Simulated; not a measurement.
# GaB5Sb6: the cost of one run

Computed with an electronic-structure code (DFT PBE, scalar-relativistic, plane waves, PAW, unless a step's input says otherwise).

### 1 Starting point

Symmetry: P31m, No. 157, trigonal system. Conventional cell: a = 6.604 Å, b = 6.604 Å, c = 6.294 Å, α = 90.00°, β = 90.00°, γ = 120.00°. Ga (site symmetry 3m) has 4 Sb at 2.34 to 2.35 Å as nearest neighbours. Around B (site symmetry 3) lie 4 Sb at 2.34 to 2.35 Å. Around B (site symmetry m) lie 4 Sb at 2.34 to 2.35 Å. Around Sb (site symmetry 3) lie 4 B at 2.34 to 2.35 Å. Around Sb (site symmetry 3m) lie 3 B at 2.34 Å and 1 Ga at 2.35 Å. Sb (site symmetry m) has 3 B at 2.34 to 2.35 Å and 1 Ga at 2.34 Å as nearest neighbours.

Structure file:

```
CELL_PARAMETERS angstrom
6.60363 0.00000 0.00000
-3.30182 5.71891 0.00000
0.00000 0.00000 6.29443
ATOMIC_POSITIONS crystal
Ga 0.00000 0.00000 0.50068
B 0.33333 0.66667 0.50068
B 0.66667 0.33333 0.50068
B 0.00000 0.66667 0.00068
B 0.66667 0.00000 0.00068
B 0.33333 0.33333 0.00068
Sb 0.33333 0.66667 0.87422
Sb 0.00000 0.00000 0.87422
Sb 0.66667 0.33333 0.87422
Sb 0.00000 0.66667 0.37422
Sb 0.66667 0.00000 0.37422
Sb 0.33333 0.33333 0.37422
```

The start is an ordering of an alloy on its end members' structure types: elements ordered on the sites of the GaSb type, B/Ga on Ga (P31m, No. 157).

### 2 The guess as it stands, on a coarse mesh

File input.yaml:

```yaml
crystal:
  lattice:
    - [6.60363075, 0.0, 0.0]
    - [-3.30181537, 5.71891199, 0.0]
    - [0.0, 0.0, 6.29442937]
  atoms:
    - { symbol: Ga, position: [0.0, 0.0, 0.50068307] }
    - { symbol: B, position: [0.33333333, 0.66666667, 0.50068307] }
    - { symbol: B, position: [0.66666667, 0.33333333, 0.50068307] }
    - { symbol: B, position: [0.0, 0.66666667, 0.00068307] }
    - { symbol: B, position: [0.66666667, 0.0, 0.00068307] }
    - { symbol: B, position: [0.33333333, 0.33333333, 0.00068307] }
    - { symbol: Sb, position: [0.33333333, 0.66666667, 0.87421691] }
    - { symbol: Sb, position: [0.0, 0.0, 0.87421691] }
    - { symbol: Sb, position: [0.66666667, 0.33333333, 0.87421691] }
    - { symbol: Sb, position: [0.0, 0.66666667, 0.37421691] }
    - { symbol: Sb, position: [0.66666667, 0.0, 0.37421691] }
    - { symbol: Sb, position: [0.33333333, 0.33333333, 0.37421691] }
basis:
  ecutwfc: 420
kpoints:
  mp_grid: { grid: [3, 3, 4] }
hamiltonian:
  xc: pbe
scf:
  occupations: { method: gaussian, width: 0.1 }
  lower_state_search: "off"
output:
  forces: true
  stress: true
  eigenvalues: true
```

Run with:

```console
$ dft run input.yaml --threads 1 --pin off --max-ram 2560MiB --backend cpu --events-out ev --progress --plain --runs-dir out
```

Q: Estimate wall time and peak memory on 1 thread of Intel Xeon 6975P-C (Granite Rapids), shared host.

About 6.7 s, with a peak of 0.51 GiB.
